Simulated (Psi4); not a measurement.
# CH5AlO2 (SMILES C[Al](O)O): B2PLYP/def2-SVP (density fitting for correlation)

What is the vertical singlet–triplet gap of CH5AlO2 at B2PLYP/def2-SVP (density fitting for correlation)? 

Program for the calculation: Psi4 1.11.

**1. The molecule**

CH5AlO2 has 9 atoms, charge 0, and is taken as a singlet. As SMILES, `C[Al](O)O`. The coordinates come from a PBE0-D4/def2-TZVP relaxation. This is one conformer, not always the lowest.

Bond lengths: C1–Al2 1.933 Å, Al2–O3 1.698 Å, Al2–O4 1.698 Å, C1–H5 1.093 Å, C1–H6 1.092 Å, C1–H7 1.094 Å, O3–H8 0.954 Å, O4–H9 0.955 Å. Some angles: C1–Al2–O3 118.6°, C1–Al2–O4 119.1°, O3–Al2–O4 122.3°, Al2–C1–H5 111.1°, Al2–C1–H6 111.7°, Al2–C1–H7 110.8°, Al2–O3–H8 125.6°, Al2–O4–H9 125.4°, H5–C1–H6 108.4°, H5–C1–H7 106.8°.

**2. The energy at B2PLYP/def2-SVP (density fitting for correlation)**

File ch5alo2_ase.py:

```python
import numpy as np
from ase.calculators.psi4 import Psi4
from ase import Atoms

mol = Atoms(['C', 'Al', 'O', 'O', 'H', 'H', 'H', 'H', 'H'], positions=[
    [-0.025110, 1.109820, -1.034090],
    [-0.001290, -0.302910, 0.285630],
    [0.957740, -1.672870, -0.006720],
    [-0.933740, -0.131550, 1.694140],
    [-0.226970, 0.712350, -2.032300],
    [-0.780650, 1.863510, -0.803740],
    [0.945840, 1.611200, -1.084700],
    [1.048330, -2.422320, 0.577320],
    [-0.984140, -0.767250, 2.404460],
])
calc = Psi4(atoms=mol, method='b2plyp', basis='def2-SVP', memory='2200MB', num_threads=1, charge=0, multiplicity=1, label='calc', reference='rks')
calc.psi4.set_options({'puream': True, 'e_convergence': 1e-09, 'd_convergence': 1e-08, 'scf_type': 'pk', 'dft_radial_points': 99, 'dft_spherical_points': 590, 'num_frozen_docc': 8})
mol.calc = calc

print(f'energy: {mol.get_potential_energy():.6f} eV')
```

Started as:

```
$ python ch5alo2_ase.py
```

calc.dat, shortened:

```text
[...]
  Running in c1 symmetry.
[...]
  Nuclear repulsion =  158.332931051724813
[...]
  Multiplicity = 1
[...]
  Nalpha       = 20
  Nbeta        = 20
[...]
    Number of basis functions: 85
[...]
   @RKS iter   1:  -432.99713515579094   -7.27961e-01   1.14182e-02 DIIS/ADIIS
[...]
   @RKS iter  11:  -433.39565423327548   -2.16005e-12   1.93980e-09 DIIS
[...]
    Orbital Energies [Eh]
    ---------------------
    Doubly Occupied:
       1A    -57.030894     2A    -19.699762     3A    -19.699440
       4A    -10.588008     5A     -4.432256     6A     -2.892426
       7A     -2.888925     8A     -2.886535     9A     -1.088049
      10A     -1.078151    11A     -0.764785    12A     -0.577822
      13A     -0.557448    14A     -0.449467    15A     -0.447372
      16A     -0.429718    17A     -0.395961    18A     -0.381682
      19A     -0.376241    20A     -0.354785
[...]
  @RKS Final Energy:  -433.39565423327548
   => Energetics <=
    Nuclear Repulsion Energy =            158.3329310517248132
    One-Electron Energy =                -914.5732118122022030
    Two-Electron Energy =                 343.5379582418574387
    DFT Exchange-Correlation Energy =     -20.6933317146555424
    Empirical Dispersion Energy =           0.0000000000000000
    VV10 Nonlocal Energy =                  0.0000000000000000
    Total Energy =                       -433.3956542332754793
[...]
 Multipole Moments:
 ------------------------------------------------------------------------------------
     Multipole            Electronic (a.u.)      Nuclear  (a.u.)        Total (a.u.)
 ------------------------------------------------------------------------------------
 L = 1.  Multiply by 2.5417464519 to convert [e a0] to [Debye]
 Dipole X            :          0.0233695            0.0010824            0.0244519
 Dipole Y            :         -2.9240695            2.3336815           -0.5903880
 Dipole Z            :          2.7457151           -2.1954114            0.5503037
 Magnitude           :                                                    0.8074590
[...]
```

The script printed:

```text
energy: -11798.512230 eV
```

It took 11 s on 1 thread of Intel Xeon 6975P-C (Granite Rapids), shared host; peak memory 1.2 GiB.

**3. The triplet**

File job.dat:

```
memory 2200 MB

molecule system {
  0 3
  C     -0.025110     1.109820    -1.034090
  Al    -0.001290    -0.302910     0.285630
  O      0.957740    -1.672870    -0.006720
  O     -0.933740    -0.131550     1.694140
  H     -0.226970     0.712350    -2.032300
  H     -0.780650     1.863510    -0.803740
  H      0.945840     1.611200    -1.084700
  H      1.048330    -2.422320     0.577320
  H     -0.984140    -0.767250     2.404460
  symmetry c1
}

set {
  basis                def2-SVP
  reference            uks
  puream               true
  e_convergence        1e-09
  d_convergence        1e-08
  scf_type             pk
  dft_radial_points    99
  dft_spherical_points 590
  num_frozen_docc      8
  maxiter              100
}

energy('b2plyp')
print_variables()
```

Started as:

```
$ psi4 -n 1 job.dat job.out
```

job.out, shortened:

```text
[...]
  Running in c1 symmetry.
[...]
  Nuclear repulsion =  158.332931051724813
[...]
  Multiplicity = 3
[...]
  Nalpha       = 21
  Nbeta        = 19
[...]
    Number of basis functions: 85
[...]
   @UKS iter   1:  -432.77690135708042   -5.07727e-01   1.07639e-02 ADIIS/DIIS
[...]
   @UKS iter  20:  -433.13045802403309   -1.25056e-12   5.68027e-09 DIIS
[...]
   @S^2 Observed:                2.006150852E+00
[...]
    Orbital Energies [Eh]
    ---------------------
    Alpha Occupied:
       1A    -57.086013     2A    -19.690323     3A    -19.689964
       4A    -10.722674     5A     -4.481679     6A     -2.941333
       7A     -2.936853     8A     -2.935266     9A     -1.081096
      10A     -1.071108    11A     -0.910599    12A     -0.591386
      13A     -0.572618    14A     -0.563332    15A     -0.545919
      16A     -0.518272    17A     -0.419695    18A     -0.386299
      19A     -0.375090    20A     -0.361237    21A     -0.091575
    Alpha Virtual:
      22A      0.028153    23A      0.086180    24A      0.106884
      25A      0.121205    26A      0.128573    27A      0.156922
[...]
  @UKS Final Energy:  -433.13045802403309
   => Energetics <=
    Nuclear Repulsion Energy =            158.3329310517248132
    One-Electron Energy =                -912.9995988081163887
    Two-Electron Energy =                 342.1789832123376414
    DFT Exchange-Correlation Energy =     -20.6427734799791480
    Empirical Dispersion Energy =           0.0000000000000000
    VV10 Nonlocal Energy =                  0.0000000000000000
    Total Energy =                       -433.1304580240330893
[...]
 Multipole Moments:
 ------------------------------------------------------------------------------------
     Multipole            Electronic (a.u.)      Nuclear  (a.u.)        Total (a.u.)
 ------------------------------------------------------------------------------------
 L = 1.  Multiply by 2.5417464519 to convert [e a0] to [Debye]
 Dipole X            :          0.0411262            0.0010824            0.0422087
 Dipole Y            :         -1.6192774            2.3336815            0.7144041
 Dipole Z            :          1.6340791           -2.1954114           -0.5613323
 Magnitude           :                                                    0.9095322
[...]
```

It took 24 s on 1 thread of Intel Xeon 6975P-C (Granite Rapids), shared host; peak memory 1.2 GiB.

**4. Results**

Level: B2PLYP/def2-SVP (density fitting for correlation), 8 core orbitals frozen.

```
                                                         quantity          value
                                            singlet: total energy  -433.58733 Eh
                       singlet: HOMO energy (SCF part's orbitals)       -9.65 eV
                       singlet: LUMO energy (SCF part's orbitals)        1.14 eV
                     singlet: HOMO–LUMO gap (SCF part's orbitals)       10.79 eV
                                            triplet: total energy  -433.31911 Eh
triplet: HOMO energy (SCF part's orbitals) (highest over α and β)       -2.49 eV
                                                    triplet: ⟨S²⟩          2.006
                 vertical energy of the triplet above the singlet       7.299 eV
```

At this shape the triplet lies 7.30 eV (704 kJ/mol) above the singlet.
